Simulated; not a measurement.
# MnV2Si6: the cost of one run

Program: an electronic-structure code. Level of theory: DFT PBE, scalar-relativistic, plane waves, PAW. These are calculated values, not measurements.

### 1 The starting structure

The structure is orthorhombic, space group C222 (No. 21). The conventional cell has a = 4.460 Å, b = 7.812 Å, c = 6.356 Å, α = 90.00°, β = 90.00°, γ = 90.00°. Mn (site symmetry 222) is surrounded by 10 Si at 2.48 to 2.62 Å. V (site symmetry 2) is surrounded by 10 Si at 2.47 to 2.60 Å. Around Si (site symmetry 2) lie 2 V at 2.47 Å and 5 Si at 2.47 to 2.60 Å and 3 Mn at 2.58 to 2.62 Å. Si (site symmetry 1) has 5 Si at 2.47 to 2.63 Å and 1 Mn at 2.48 Å and 4 V at 2.52 to 2.60 Å in its first shell of neighbours.

As a file:

```cif
data_structure
_symmetry_space_group_name_H-M 'C222'
_symmetry_Int_Tables_number 21
_cell_length_a 4.4599
_cell_length_b 7.8119
_cell_length_c 6.3555
_cell_angle_alpha 90.000
_cell_angle_beta 90.000
_cell_angle_gamma 90.000
_cell_volume 221.43
loop_
_atom_site_label
_atom_site_type_symbol
_atom_site_symmetry_multiplicity
_atom_site_Wyckoff_symbol
_atom_site_fract_x
_atom_site_fract_y
_atom_site_fract_z
_atom_site_occupancy
Mn1 Mn 2 b 0.50000 0.00000 0.00000 1
V1 V 4 k 0.75000 0.25000 0.66994 1
Si1 Si 4 g 0.50000 0.33501 0.00000 1
Si2 Si 8 l 0.24723 0.08175 0.66761 1
```

The structure comes from the Materials Project (structure only).

### 2 The base run

Input file input.yaml:

```yaml
crystal:
  lattice:
    - [2.229951, -3.905948, 0.0]
    - [2.229951, 3.905948, 0.0]
    - [0.0, 0.0, 6.355501]
  atoms:
    - { symbol: Mn, position: [0.5, 0.5, 0.0], spin: 4.0 }
    - { symbol: V, position: [0.5, 0.0, 0.669944] }
    - { symbol: V, position: [0.0, 0.5, 0.330056] }
    - { symbol: Si, position: [0.164988, 0.835012, 0.0] }
    - { symbol: Si, position: [0.16548, 0.328977, 0.667611] }
    - { symbol: Si, position: [0.671023, 0.83452, 0.332389] }
    - { symbol: Si, position: [0.835012, 0.164988, 0.0] }
    - { symbol: Si, position: [0.83452, 0.671023, 0.667611] }
    - { symbol: Si, position: [0.328977, 0.16548, 0.332389] }
magnetization:
  spin_polarized: true
basis:
  ecutwfc: 500
  fft_grid_basis: typed
kpoints:
  mp_grid: { grid: [10, 10, 6] }
hamiltonian:
  xc: pbe
  pseudopotentials: { kind: paw }
scf:
  occupations: { method: gaussian, width: 0.05 }
output:
  forces: true
  stress: true
  eigenvalues: true
  bader: true
  write_density: true
  volumetric_format: npy
  populations: true
  elf: true
```

Command:

```sh
$ dft run input.yaml --threads 2 --pin off --max-ram 4096MiB --backend cpu --events-out ev --progress --plain --runs-dir out
```

**Question.** How long does this run take on 2 threads of Intel Xeon at 2.50GHz (Skylake/Cascade Lake), shared host, and how much memory does it need?

About 7.2 min, with a peak of 1.3 GiB.
